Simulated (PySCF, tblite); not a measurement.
# C5H10FN: dynamics, then NMR shifts on frames, part 2 of 2

tblite 0.8.0 and PySCF 2.14.0. Atoms count from 0.

### Step 5. Shielding tensors: 625 fs, PBE0/pcSseg-1

The job: settings as JSON, then the geometry in Å.

```
{"job": {"kind": "nmr", "xc": "PBE0", "basis": "pcSseg-1", "pop": false}, "charge": 0, "multiplicity": 1}
C      1.668100     0.372400     0.632800
C      0.432600     0.970500     1.271900
C     -0.679800     0.840800     0.244200
N     -0.884500     1.615800    -0.724100
C     -1.628100    -0.285200     0.581800
C     -2.692000    -0.544200    -0.416400
F     -3.129800    -1.840300    -0.142200
H      1.695800    -0.689200     0.381100
H      2.529600     0.514600     1.353200
H      1.935800     0.968500    -0.279500
H      0.146300     0.457500     2.157800
H      0.635200     1.988200     1.624200
H     -0.236100     2.338900    -0.921500
H     -2.044000    -0.135100     1.628800
H     -0.981100    -1.159800     0.697900
H     -3.511300     0.134000    -0.517700
H     -2.193800    -0.579900    -1.395800
```

With the program's defaults for keys left out, this is: GIAO PBE0/pcSseg-1 NMR shielding, non-relativistic, gas phase.

The log of the run:

```text
coarse grid: 13784 points
cycle   1  E = -350.5548525072  dE =  7.142e-01  |g| = 6.075e-01  |ddm| = 3.518e+00
cycle   2  E = -350.4913988816  dE =  6.345e-02  |g| = 8.647e-01  |ddm| = 1.308e+00
cycle   3  E = -350.6264376480  dE = -1.350e-01  |g| = 1.277e-01  |ddm| = 8.057e-01
cycle   4  E = -350.6298174174  dE = -3.380e-03  |g| = 4.947e-02  |ddm| = 1.337e-01
cycle   5  E = -350.6303260279  dE = -5.086e-04  |g| = 1.304e-02  |ddm| = 4.962e-02
cycle   6  E = -350.6303551344  dE = -2.911e-05  |g| = 3.728e-03  |ddm| = 1.299e-02
cycle   7  E = -350.6303577947  dE = -2.660e-06  |g| = 5.160e-04  |ddm| = 3.031e-03
final grid: 132360 points
cycle   8  E = -350.6767812575  dE = -4.486e-05  |g| = 8.902e-03  |ddm| = 3.093e-02
cycle   9  E = -350.6767740364  dE =  7.221e-06  |g| = 1.096e-02  |ddm| = 1.639e-02
cycle  10  E = -350.6768000908  dE = -2.605e-05  |g| = 1.171e-03  |ddm| = 8.676e-03
cycle  11  E = -350.6768002935  dE = -2.027e-07  |g| = 2.219e-04  |ddm| = 1.015e-03
cycle  12  E = -350.6768003007  dE = -7.232e-09  |g| = 5.700e-05  |ddm| = 1.760e-04
cycle  13  E = -350.6768003013  dE = -6.368e-10  |g| = 2.368e-05  |ddm| = 6.615e-05
converged SCF energy = -350.6768003013

GIAO shielding tensors (ppm)
atom      isotropic    diamagn.    paramagn.     s11        s22        s33       span
  0 C      168.696     244.902     -76.206    156.807    166.824    182.456     25.649
  1 C      150.613     252.194    -101.582    130.008    144.277    177.553     47.545
  2 C        1.443     254.303    -252.860   -110.246    -12.479    127.054    237.300
  3 N      -63.121     323.895    -387.017   -364.540    -71.606    246.782    611.321
  4 C      138.826     251.392    -112.566    115.051    124.097    177.331     62.281
  5 C      104.747     245.375    -140.628     67.503     76.249    170.489    102.986
  6 F      425.386     469.748     -44.362    375.332    439.760    461.064     85.732
  7 H       30.201      30.429      -0.228     26.247     28.937     35.418      9.171
  8 H       29.532      27.480       2.052     25.383     26.592     36.622     11.239
  9 H       29.846      30.066      -0.221     25.616     28.564     35.357      9.741
 10 H       30.294      33.354      -3.061     26.789     30.836     33.256      6.467
 11 H       29.779      31.279      -1.500     26.487     27.842     35.006      8.519
 12 H       21.197      35.086     -13.888     11.894     24.800     26.897     15.003
 13 H       27.902      28.726      -0.824     24.036     28.765     30.906      6.870
 14 H       28.559      32.498      -3.939     25.161     28.980     31.536      6.375
 15 H       27.205      28.237      -1.032     23.421     27.758     30.435      7.015
 16 H       26.606      29.714      -3.108     22.345     27.856     29.617      7.272
```

Wall time 24 s (1 thread of Intel Xeon Platinum 8488C, shared host); peak memory 0.86 GiB.

In short: δ C2 185.5, C5 82.2, C4 48.1, C1 36.3, H12 10.52, H16 5.11 ppm.

### Step 6. NMR shieldings: 800 fs, PBE0/pcSseg-1

The job: settings as JSON, then the geometry in Å.

```
{"job": {"kind": "nmr", "xc": "PBE0", "basis": "pcSseg-1", "pop": false}, "charge": 0, "multiplicity": 1}
C      1.578200     0.454000     1.112200
C      0.231800     1.115800     1.533900
C     -0.884800     0.791300     0.553100
N     -1.203600     1.545700    -0.404200
C     -1.692300    -0.454600     0.718000
C     -2.470900    -0.817800    -0.529400
F     -3.545900    -1.555800    -0.053200
H      1.450500    -0.644900     1.175500
H      2.281900     0.725100     1.897400
H      1.832400     0.858600     0.175900
H     -0.103000     0.662100     2.477700
H      0.326400     2.177500     1.705600
H     -0.652900     2.409900    -0.391500
H     -2.487800    -0.207500     1.376500
H     -1.106900    -1.324100     1.015100
H     -2.824900     0.040800    -1.104400
H     -1.937600    -1.534000    -1.162700
```

Method: GIAO PBE0/pcSseg-1 NMR shielding, non-relativistic, gas phase.

The log of the run:

```text
coarse grid: 13784 points
cycle   1  E = -350.5554063589  dE =  7.162e-01  |g| = 6.086e-01  |ddm| = 3.499e+00
cycle   2  E = -350.4933281152  dE =  6.208e-02  |g| = 8.624e-01  |ddm| = 1.295e+00
cycle   3  E = -350.6270917961  dE = -1.338e-01  |g| = 1.282e-01  |ddm| = 7.966e-01
cycle   4  E = -350.6305023322  dE = -3.411e-03  |g| = 4.812e-02  |ddm| = 1.313e-01
cycle   5  E = -350.6309768317  dE = -4.745e-04  |g| = 1.340e-02  |ddm| = 5.039e-02
cycle   6  E = -350.6310078527  dE = -3.102e-05  |g| = 3.379e-03  |ddm| = 1.254e-02
cycle   7  E = -350.6310100365  dE = -2.184e-06  |g| = 4.387e-04  |ddm| = 2.750e-03
final grid: 132360 points
cycle   8  E = -350.6785337221  dE = -4.620e-05  |g| = 8.831e-03  |ddm| = 2.796e-02
cycle   9  E = -350.6785278896  dE =  5.832e-06  |g| = 1.061e-02  |ddm| = 1.636e-02
cycle  10  E = -350.6785523207  dE = -2.443e-05  |g| = 1.206e-03  |ddm| = 8.586e-03
cycle  11  E = -350.6785525420  dE = -2.213e-07  |g| = 2.552e-04  |ddm| = 1.004e-03
cycle  12  E = -350.6785525510  dE = -9.009e-09  |g| = 1.149e-04  |ddm| = 2.556e-04
cycle  13  E = -350.6785525535  dE = -2.536e-09  |g| = 4.182e-05  |ddm| = 1.186e-04
cycle  14  E = -350.6785525539  dE = -3.535e-10  |g| = 6.097e-06  |ddm| = 4.104e-05
converged SCF energy = -350.6785525539

GIAO shielding tensors (ppm)
atom      isotropic    diamagn.    paramagn.     s11        s22        s33       span
  0 C      172.578     246.786     -74.208    162.229    171.746    183.758     21.530
  1 C      145.551     251.671    -106.120    125.020    139.085    172.548     47.528
  2 C       -1.549     255.345    -256.894   -125.114     -8.577    129.042    254.157
  3 N      -76.616     324.524    -401.140   -366.548    -67.213    203.914    570.463
  4 C      145.872     248.298    -102.426    115.498    152.093    170.024     54.526
  5 C      100.587     244.842    -144.255     62.009     78.559    161.193     99.184
  6 F      416.742     468.403     -51.662    357.142    423.688    469.395    112.252
  7 H       29.813      30.498      -0.685     25.309     29.397     34.733      9.424
  8 H       30.411      28.657       1.754     26.251     27.574     37.407     11.156
  9 H       31.366      31.933      -0.567     27.192     29.970     36.938      9.746
 10 H       29.427      31.273      -1.847     26.529     29.336     32.415      5.887
 11 H       30.107      31.925      -1.818     26.509     28.923     34.889      8.380
 12 H       21.992      34.352     -12.361     14.189     24.542     27.244     13.055
 13 H       29.571      29.718      -0.147     26.092     30.001     32.620      6.527
 14 H       28.727      31.363      -2.636     24.724     29.934     31.522      6.799
 15 H       25.776      29.119      -3.343     20.837     26.561     29.930      9.093
 16 H       26.774      29.747      -2.973     23.119     27.490     29.713      6.594
```

It took 23 s on 1 thread of Intel Xeon Platinum 8488C, shared host; peak memory 0.86 GiB.

In short: δ C2 188.5, C5 86.3, C1 41.4, C4 41.1, H12 9.73, H15 5.94 ppm.

### Step 7. Nuclear shieldings: 1000 fs, PBE0/pcSseg-1

The job: settings as JSON, then the geometry in Å.

```
{"job": {"kind": "nmr", "xc": "PBE0", "basis": "pcSseg-1", "pop": false}, "charge": 0, "multiplicity": 1}
C      1.129700     1.025600     1.384600
C     -0.244800     1.636300     1.591100
C     -1.142200     1.110200     0.512300
N     -1.302800     1.500800    -0.697600
C     -1.925000    -0.075200     0.938700
C     -2.836600    -0.548500    -0.215500
F     -3.436500    -1.769500     0.030100
H      1.103400    -0.009400     1.788900
H      1.979200     1.453700     1.880200
H      1.431700     0.932000     0.317600
H     -0.654500     1.413100     2.597100
H     -0.140600     2.701900     1.428500
H     -0.844100     2.316100    -1.039800
H     -2.532300     0.112100     1.825000
H     -1.342400    -0.904800     1.266800
H     -3.628300     0.254800    -0.366000
H     -2.305100    -0.695000    -1.105300
```

Method: GIAO PBE0/pcSseg-1 NMR shielding, non-relativistic, gas phase.

The log of the run:

```text
coarse grid: 13784 points
cycle   1  E = -350.5543027269  dE =  7.037e-01  |g| = 6.001e-01  |ddm| = 3.524e+00
cycle   2  E = -350.4932822093  dE =  6.102e-02  |g| = 8.479e-01  |ddm| = 1.319e+00
cycle   3  E = -350.6229237931  dE = -1.296e-01  |g| = 1.406e-01  |ddm| = 8.268e-01
cycle   4  E = -350.6270554975  dE = -4.132e-03  |g| = 5.120e-02  |ddm| = 1.435e-01
cycle   5  E = -350.6275934357  dE = -5.379e-04  |g| = 1.335e-02  |ddm| = 5.453e-02
cycle   6  E = -350.6276247512  dE = -3.132e-05  |g| = 3.696e-03  |ddm| = 1.348e-02
cycle   7  E = -350.6276273914  dE = -2.640e-06  |g| = 5.583e-04  |ddm| = 3.033e-03
final grid: 132360 points
cycle   8  E = -350.6751850523  dE = -4.350e-05  |g| = 9.129e-03  |ddm| = 3.004e-02
cycle   9  E = -350.6751770967  dE =  7.956e-06  |g| = 1.136e-02  |ddm| = 1.771e-02
cycle  10  E = -350.6752046001  dE = -2.750e-05  |g| = 1.208e-03  |ddm| = 9.565e-03
cycle  11  E = -350.6752048337  dE = -2.336e-07  |g| = 3.107e-04  |ddm| = 1.101e-03
cycle  12  E = -350.6752048471  dE = -1.338e-08  |g| = 1.725e-04  |ddm| = 3.660e-04
cycle  13  E = -350.6752048530  dE = -5.961e-09  |g| = 3.825e-05  |ddm| = 1.588e-04
cycle  14  E = -350.6752048533  dE = -2.902e-10  |g| = 7.756e-06  |ddm| = 4.280e-05
converged SCF energy = -350.6752048533

GIAO shielding tensors (ppm)
atom      isotropic    diamagn.    paramagn.     s11        s22        s33       span
  0 C      170.029     250.545     -80.516    149.285    171.879    188.924     39.639
  1 C      149.993     251.156    -101.163    132.951    141.241    175.787     42.836
  2 C       -3.486     253.623    -257.110   -120.107    -23.029    132.677    252.785
  3 N      -70.176     323.878    -394.054   -366.383    -85.831    241.685    608.068
  4 C      145.896     251.670    -105.774    124.156    132.026    181.507     57.351
  5 C       98.749     242.019    -143.270     55.648     77.772    162.827    107.180
  6 F      430.731     468.062     -37.331    393.766    434.437    463.991     70.226
  7 H       29.784      31.913      -2.129     25.269     29.078     35.004      9.735
  8 H       30.713      29.994       0.719     26.919     27.261     37.960     11.041
  9 H       30.393      32.185      -1.792     26.166     29.392     35.621      9.455
 10 H       29.051      30.060      -1.008     25.750     28.690     32.714      6.964
 11 H       29.719      30.386      -0.667     26.359     28.486     34.312      7.954
 12 H       21.051      34.503     -13.451     12.250     24.641     26.264     14.014
 13 H       29.163      29.026       0.136     25.562     29.711     32.215      6.654
 14 H       29.347      33.691      -4.344     26.213     30.445     31.383      5.170
 15 H       26.054      26.384      -0.330     21.571     27.738     28.854      7.283
 16 H       27.134      30.798      -3.664     21.603     27.995     31.805     10.202
```

Wall time 23 s (1 thread of Intel Xeon Platinum 8488C, shared host); peak memory 0.86 GiB.

In short: δ C2 190.4, C5 88.2, C4 41.0, C1 36.9, H12 10.67, H15 5.66 ppm.

### Step 8. Side by side: NMR shifts

Shifts (ppm) of some atoms, chosen among heavy atoms and hydrogens apart, with basis size and wall time:

```csv
frame,C2,C5,C4,H16,H9,N3,F6,functions,time
250 fs,191.7,81.5,35.5,3.88,2.11,348.6,-267.6,169,20 s
425 fs,188.2,88.1,48.8,5.70,1.75,355.2,-256.4,169,20 s
625 fs,185.5,82.2,48.1,5.11,1.87,330.9,-254.4,169,24 s
800 fs,188.5,86.3,41.1,4.94,0.35,344.3,-245.8,169,23 s
1000 fs,190.4,88.2,41.0,4.58,1.32,337.9,-259.8,169,23 s
```

### Step 9. Summary of results

What follows sums up all 2 parts.

```
                                        quantity                                                            value
                                      thermostat                                                            200 K
                   mean temperature, second half                                                            202 K
         mean potential energy above the minimum                                                          0.40 eV
  ¹³C shifts against TMS (PBE0/pcSseg-1, 250 fs)                                191.7, 81.5, 37.9, 35.5, 17.2 ppm
   ¹H shifts against TMS (PBE0/pcSseg-1, 250 fs)  10.35, 5.17, 3.88, 3.03, 2.45, 2.11, 1.85, 1.75, 1.22, 0.70 ppm
  ¹⁵N shifts against NH3 (PBE0/pcSseg-1, 250 fs)                                                        348.6 ppm
¹⁹F shifts against CFCl3 (PBE0/pcSseg-1, 250 fs)                                                       -267.6 ppm
                        range of the shift of N3                                               330.9 to 355.2 ppm
```

In words: In the second half the potential energy averages 0.40 eV above the minimum; equipartition over 45 harmonic modes at 200 K would give 0.39 eV. With 17 atoms the temperature swings widely (98 to 258 K). Shifts at one fixed geometry are not the observed spectrum, which averages over the motion. In the first frame run (250 fs): The widest tensor belongs to N3: span 617 ppm, with a paramagnetic part of -405 ppm. Across the 5 runs the shift of N3 moves most, between 330.9 (625 fs) and 355.2 ppm (425 fs).
